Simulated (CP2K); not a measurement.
# CdNH3O (SMILES [NH2][Cd][OH]): PM3

What is the energy change on altering one bond length of CdNH3O at PM3? 

Program for the calculation: CP2K 2026.2.

4 further runs of the same task are left out: 2 that didn't finish, 2 set aside as unsound or not needed.

### 1 Starting point

CdNH3O: 6 atoms, total charge 0, spin state singlet. SMILES: `[NH2][Cd][OH]`. Geometry: a GFN2-xTB relaxation, a rough one for these elements and not checked as a minimum.

Bond lengths: N1–Cd2 2.043 Å, Cd2–O3 1.957 Å, N1–H4 1.024 Å, N1–H5 1.024 Å, O3–H6 0.964 Å. Angles: N1–Cd2–O3 109.1°, Cd2–N1–H4 103.4°, Cd2–N1–H5 103.2°, Cd2–O3–H6 104.6°, H4–N1–H5 105.4°.

### 2 The energy at PM3

Input file mol.inp:

```
&GLOBAL
   PROJECT mol
   RUN_TYPE ENERGY
   PRINT_LEVEL MEDIUM
&END

&FORCE_EVAL
   METHOD QS
   &DFT
      CHARGE 0
      MULTIPLICITY 1
      ! Quickstep
      &QS
         METHOD PM3
         EPS_DEFAULT 1.0E-10
         &SE
            &COULOMB
               CUTOFF [angstrom] 50
               RC_RANGE [angstrom] 0
            &END
            &EXCHANGE
               CUTOFF [angstrom] 50
               RC_RANGE [angstrom] 0
            &END
         &END
      &END
      &POISSON
         PERIODIC NONE
         POISSON_SOLVER ANALYTIC
      &END
      ! SCF settings
      &SCF
         SCF_GUESS ATOMIC
         EPS_SCF 1.0E-07
         MAX_SCF 100
         ADDED_MOS 8
         &DIAGONALIZATION
            ALGORITHM STANDARD
         &END
         &MIXING
            METHOD DIRECT_P_MIXING
            ALPHA 0.4
         &END
         &SMEAR ON
            METHOD FERMI_DIRAC
            ELECTRONIC_TEMPERATURE [K] 300
         &END
      &END
      &PRINT
         &MOMENTS
            PERIODIC F
            REFERENCE COM
            MAX_MOMENT 1
         &END
         &MO ON
            ENERGIES T
            OCCUPATION_NUMBERS T
            NDIGITS 6
            &EACH
               QS_SCF 0
            &END
            ADD_LAST NUMERIC
         &END
         &HIRSHFELD OFF
         &END
      &END
   &END
   &SUBSYS
      ! vacuum box
      &CELL
         ABC [angstrom] 19 18.2 18.4
         PERIODIC NONE
      &END
      &COORD
         SCALED T
         N    0.45323658   0.50861511   0.43556277
         Cd   0.53462395   0.44044698   0.46238940
         O    0.57767868   0.47483709   0.55280897
         H    0.47614763   0.55955302   0.43475408
         H    0.42232132   0.50797775   0.48117310
         H    0.55171974   0.51856401   0.56524592
      &END
   &END
&END
```

Command:

```bash
$ OMP_NUM_THREADS=1 cp2k.psmp -i mol.inp > mol.out 2>&1
```

Output:

```text
CP2K| version string:                                       CP2K version 2026.2
 CP2K| Input file name                                                   mol.inp

 GLOBAL| Basis set file name                                           BASIS_SET
 GLOBAL| Potential file name                                           POTENTIAL
 GLOBAL| Coordinate file name                                      __STD_INPUT__
 GLOBAL| Method name                                                        CP2K
 GLOBAL| Project name                                                        mol
 GLOBAL| Run type                                                         ENERGY
 GLOBAL| FFT library                                                       FFTW3
 GLOBAL| Diagonalization library                                       ScaLAPACK
 GLOBAL| Global print level                                               MEDIUM
 GLOBAL| Total number of message passing processes                             1
 GLOBAL| Number of threads for this process                                    1
 GLOBAL| CPU model name                                 Intel(R) Xeon(R) 6975P-C

 CELL| Volume [angstrom^3]:                                          6362.720000
 CELL| Vector a [angstrom]:      19.000     0.000     0.000   |a| =    19.000000
 CELL| Vector b [angstrom]:       0.000    18.200     0.000   |b| =    18.200000
 CELL| Vector c [angstrom]:       0.000     0.000    18.400   |c| =    18.400000
 CELL| Angle (b,c), alpha [degree]:                                    90.000000
 CELL| Angle (a,c), beta  [degree]:                                    90.000000
 CELL| Angle (a,b), gamma [degree]:                                    90.000000
 CELL| Numerically orthorhombic:                                             YES
 CELL| Periodicity                                                          NONE

 GENERATE|  Preliminary Number of Bonds generated:                             0
 GENERATE|  Achieved consistency in connectivity generation.

                                   2008 - 2015

 SEMIEMPIRICAL|                             Coulomb Integral cutoff/taper values
 SEMIEMPIRICAL| Cutoff [a.u.]                                             94.486
 SEMIEMPIRICAL| Taper  [a.u.]                                             94.486
 SEMIEMPIRICAL| Range  [a.u.]                                              0.000

 SEMIEMPIRICAL|                            Exchange Integral cutoff/taper values
 SEMIEMPIRICAL| Cutoff [a.u.]                                             94.486
 SEMIEMPIRICAL| Taper  [a.u.]                                             94.486
 SEMIEMPIRICAL| Range  [a.u.]                                              0.000

 *** WARNING in qs_environment.F:2210 :: More added MOs requested than     ***
 *** available. The full set of unoccupied MOs will be used. Use           ***
 *** 'ADDED_MOS -1' to always use all available MOs and to get rid of this ***
 *** warning.                                                              ***

 ATOMIC KIND INFORMATION

  1. Atomic kind: N                                     Number of atoms:       1

     Orbital Basis Set                                           Nitrogen_STO-6G

       Number of orbital shell sets:                                           2
       Number of orbital shells:                                               2
       Number of primitive Cartesian functions:                               12
       Number of Cartesian basis functions:                                    4
       Number of spherical basis functions:                                    4
       Norm type:                                                              2

     AE Potential information for                                       Nitrogen
       Gaussian exponent of the core charge distribution:               3.555556
       Electronic configuration (s p d ...):                       2   3   0   0

  2. Atomic kind: Cd                                    Number of atoms:       1

     Orbital Basis Set                                            Cadmium_STO-6G

       Number of orbital shell sets:                                           2
       Number of orbital shells:                                               2
       Number of primitive Cartesian functions:                               12
       Number of Cartesian basis functions:                                    4
       Number of spherical basis functions:                                    4
       Norm type:                                                              2

     AE Potential information for                                        Cadmium
       Gaussian exponent of the core charge distribution:               0.913075
       Electronic configuration (s p d ...):                       2   0   0   0

  3. Atomic kind: O                                     Number of atoms:       1

     Orbital Basis Set                                             Oxygen_STO-6G

       Number of orbital shell sets:                                           2
       Number of orbital shells:                                               2
       Number of primitive Cartesian functions:                               12
       Number of Cartesian basis functions:                                    4
       Number of spherical basis functions:                                    4
       Norm type:                                                              2

     AE Potential information for                                         Oxygen
       Gaussian exponent of the core charge distribution:               3.753049
       Electronic configuration (s p d ...):                       2   4   0   0

  4. Atomic kind: H                                     Number of atoms:       3

     Orbital Basis Set                                           Hydrogen_STO-6G

       Number of orbital shell sets:                                           1
       Number of orbital shells:                                               1
       Number of primitive Cartesian functions:                                6
       Number of Cartesian basis functions:                                    1
       Number of spherical basis functions:                                    1
       Norm type:                                                              2

     AE Potential information for                                       Hydrogen
       Gaussian exponent of the core charge distribution:              12.500000
       Electronic configuration (s p d ...):                       1   0   0   0

 MOLECULE KIND INFORMATION

 All atoms are their own molecule, skipping detailed information

 TOTAL NUMBERS AND MAXIMUM NUMBERS

  Total number of            - Atomic kinds:                                   4
                             - Atoms:                                          6
                             - Shell sets:                                     9
                             - Shells:                                         9
                             - Primitive Cartesian functions:                 54
                             - Cartesian basis functions:                     15
                             - Spherical basis functions:                     15

  Maximum angular momentum of the orbital basis functions:                     1

 MODULE QUICKSTEP: ATOMIC COORDINATES IN ANGSTROM

   Atom Kind Element         X             Y             Z       Z(eff)     Mass
      1    1 N     7      8.611495      9.256795      8.014355   5.0000  14.0067
      2    2 Cd   48     10.157855      8.016135      8.507965   2.0000 112.4110
      3    3 O     8     10.975895      8.642035     10.171685   6.0000  15.9994
      4    4 H     1      9.046805     10.183865      7.999475   1.0000   1.0079
      5    4 H     1      8.024105      9.245195      8.853585   1.0000   1.0079
      6    4 H     1     10.482675      9.437865     10.400525   1.0000   1.0079

 SCF PARAMETERS         Density guess:                                    ATOMIC
                        --------------------------------------------------------
                        max_scf:                                             100
                        max_scf_history:                                       0
                        max_diis:                                              4
                        --------------------------------------------------------
                        eps_scf:                                        1.00E-07
                        eps_scf_history:                                0.00E+00
                        eps_diis:                                       1.00E-01
                        eps_eigval:                                     1.00E-05
                        --------------------------------------------------------
                        level_shift [a.u.]:                             0.000000
                        added MOs                                         7    0
                        --------------------------------------------------------
                        Mixing method:                           DIRECT_P_MIXING
                        --------------------------------------------------------
                        Smear method:                                FERMI_DIRAC
                        Electronic temperature [K]:                        300.0
                        Electronic temperature [a.u.]:                  9.50E-04
                        Accuracy threshold:                             1.00E-10
                        --------------------------------------------------------
                        No outer SCF

 PW_GRID| Information for grid number                                          1
 PW_GRID| Cutoff [a.u.]                                                      1.0
 PW_GRID| spherical cutoff:                                                   NO
 PW_GRID|   Bounds   1             -9       8                Points:          18
 PW_GRID|   Bounds   2             -7       7                Points:          15
 PW_GRID|   Bounds   3             -7       7                Points:          15
 PW_GRID| Volume element (a.u.^3)   10.60         Volume (a.u.^3)     42937.7634
 PW_GRID| Grid span                                                    FULLSPACE

 POISSON| Solver                                                        ANALYTIC
 POISSON| Periodicity                                                       NONE

 Extrapolation method: initial_guess

 Number of electrons:                                                         16
 Number of occupied orbitals:                                                  8
 Number of molecular orbitals:                                                15

 Number of orbital functions:                                                 15
 Number of independent orbital functions:                                     15

 SCF WAVEFUNCTION OPTIMIZATION

  Step     Update method      Time    Convergence         Total energy    Change
  ------------------------------------------------------------------------------
     1 P_Mix/Diag. 0.40E+00    0.0     0.84456605       -14.7087769182 -1.47E+01
     2 P_Mix/Diag. 0.40E+00    0.0     0.50949712       -16.2851658672 -1.58E+00
     3 P_Mix/Diag. 0.40E+00    0.0     0.30660810       -17.3596086542 -1.07E+00
     4 P_Mix/Diag. 0.40E+00    0.0     0.18405554       -18.0549012274 -6.95E-01
     5 P_Mix/Diag. 0.40E+00    0.0     0.11389133       -18.4924815685 -4.38E-01
     6 P_Mix/Diag. 0.40E+00    0.0     0.07957613       -18.7635420225 -2.71E-01
     7 DIIS/Diag.  0.84E-02    0.0     0.13751280       -18.9298873809 -1.66E-01
     8 P_Mix/Diag. 0.40E+00    0.0     0.00204816       -19.1880961689 -2.58E-01
     9 DIIS/Diag.  0.26E-03    0.0     0.00239087       -19.1880996283 -3.46E-06
    10 DIIS/Diag.  0.41E-03    0.0     0.00034629       -19.1881102990 -1.07E-05
    11 DIIS/Diag.  0.48E-03    0.0     0.00079734       -19.1881096605  6.38E-07
    12 DIIS/Diag.  0.66E-03    0.0     0.00012679       -19.1881072342  2.43E-06
    13 DIIS/Diag.  0.68E-03    0.0     0.00305364       -19.1881067514  4.83E-07
    14 DIIS/Diag.  0.54E-04    0.0     0.00023397       -19.1881126707 -5.92E-06
    15 DIIS/Diag.  0.11E-04    0.0     0.00004338       -19.1881127217 -5.10E-08
    16 DIIS/Diag.  0.19E-05    0.0     0.00000505       -19.1881127238 -2.13E-09
    17 DIIS/Diag.  0.68E-06    0.0     0.00000230       -19.1881127239 -3.48E-11
    18 DIIS/Diag.  0.72E-07    0.0     0.00000046       -19.1881127239 -4.27E-12
    19 DIIS/Diag.  0.59E-07    0.0     0.00000036       -19.1881127239 -1.42E-14
    20 DIIS/Diag.  0.20E-07    0.0     0.00000002       -19.1881127239 -5.33E-14

  *** SCF run converged in    20 steps ***

  Core-core repulsion energy [eV]:                            563.42383411042226
  Core Hamiltonian energy [eV]:                              -885.48667465569952
  Two-electron integral energy [eV]:                         -400.14452053289057
  Electronic energy [eV]:                                   -1085.55893492214477
  Electronic entropic energy:                                  -0.00000000000000
  Fermi energy:                                                -0.02211344143373

  Total energy [eV]:                                         -522.13510081172262

  Atomic reference energy [eV]:                               524.04577678427097
  Heat of formation [kcal/mol]:                                44.06123814717633

 MO| EIGENVALUES AND OCCUPATION NUMBERS
 MO|
 MO|  Index      Eigenvalue [a.u.]        Eigenvalue [eV]             Occupation
 MO|      1              -1.216147             -33.093039               2.000000
 MO|      2              -0.969659             -26.385774               2.000000
 MO|      3              -0.502528             -13.674474               2.000000
 MO|      4              -0.501813             -13.655028               2.000000
 MO|      5              -0.414144             -11.269419               2.000000
 MO|      6              -0.376664             -10.249554               2.000000
 MO|      7              -0.362413              -9.861762               2.000000
 MO|      8              -0.307852              -8.377090               2.000000
 MO|      9               0.010813               0.294226               0.000000
 MO|     10               0.192123               5.227920               0.000000
 MO|     11               0.229012               6.231729               0.000000
 MO|     12               0.261460               7.114676               0.000000
 MO|     13               0.783295              21.314554               0.000000
 MO|     14               0.801345              21.805714               0.000000
 MO|     15               0.835294              22.729498               0.000000
 MO| Sum:                                                              16.000000
 MO| E(Fermi):           -0.022113 a.u.         -0.601737 eV
 MO| Band gap:            0.318665 a.u.          8.671316 eV

 POPULATION ANALYSIS

  # Atom   Element   Kind        Atomic population                    Net charge
       1      N         1                 5.598634                     -0.598634
       2      Cd        2                 0.754245                      1.245755
       3      O         3                 6.852770                     -0.852770
       4      H         4                 0.977439                      0.022561
       5      H         4                 0.977337                      0.022663
       6      H         4                 0.839577                      0.160423
 # Total charge                          16.000000                     -0.000000

 SE_DIPOLE| Dipole type                                             non-periodic
 SE_DIPOLE| Moment [a.u.]          -0.45927364       1.57566081       1.19877025
 SE_DIPOLE| Moment [Debye]         -1.16735703       4.00492991       3.04696977
 SE_DIPOLE| Derivative [a.u.]       0.00000000       0.00000000       0.00000000

 ENERGY| Total FORCE_EVAL ( QS ) energy [hartree]            -19.188112723856182

 MEMORY| Estimated peak process memory [MiB]                                 184

 -------------------------------------------------------------------------------
 ----                             MULTIGRID INFO                            ----
 -------------------------------------------------------------------------------
 total grid count     :          1806              cutoff [a.u.]            1.00

 -------------------------------------------------------------------------------
 -                                                                             -
 -                                T I M I N G                                  -
 -                                                                             -
 -------------------------------------------------------------------------------
 SUBROUTINE                       CALLS  ASD         SELF TIME        TOTAL TIME
                                MAXIMUM       AVERAGE  MAXIMUM  AVERAGE  MAXIMUM
 CP2K                                 1  1.0    0.003    0.003    0.029    0.029
 qs_energies                          1  2.0    0.000    0.000    0.022    0.022
 scf_env_do_scf                       1  3.0    0.000    0.000    0.021    0.021
 scf_env_do_scf_inner_loop           20  4.0    0.001    0.001    0.021    0.021
 qs_scf_new_mos                      20  5.0    0.000    0.000    0.016    0.016
 calculate_dm_sparse                 20  6.0    0.000    0.000    0.009    0.009
 cp_dbcsr_plus_fm_fm_t               20  7.0    0.000    0.000    0.009    0.009
 dbcsr_multiply_generic              20  8.0    0.000    0.000    0.007    0.007
 qs_ks_update_qs_env                 20  5.0    0.000    0.000    0.004    0.004
 make_m2s                            40  9.0    0.000    0.000    0.004    0.004
 rebuild_ks_matrix                   20  6.0    0.000    0.000    0.003    0.003
 build_se_fock_matrix                20  7.0    0.000    0.000    0.003    0.003
 qs_init_subsys                       1  2.0    0.000    0.000    0.003    0.003
 build_fock_matrix_coulomb           20  8.0    0.001    0.001    0.003    0.003
 dbcsr_complete_redistribute         60  8.3    0.001    0.001    0.003    0.003
 -------------------------------------------------------------------------------

 -------------------------------------------------------------------------------
```

Wall time 0.92 s (1 thread of Intel Xeon 6975P-C (Granite Rapids), shared host); peak memory 0.18 GiB.

(Continued in part 2 of 2.)
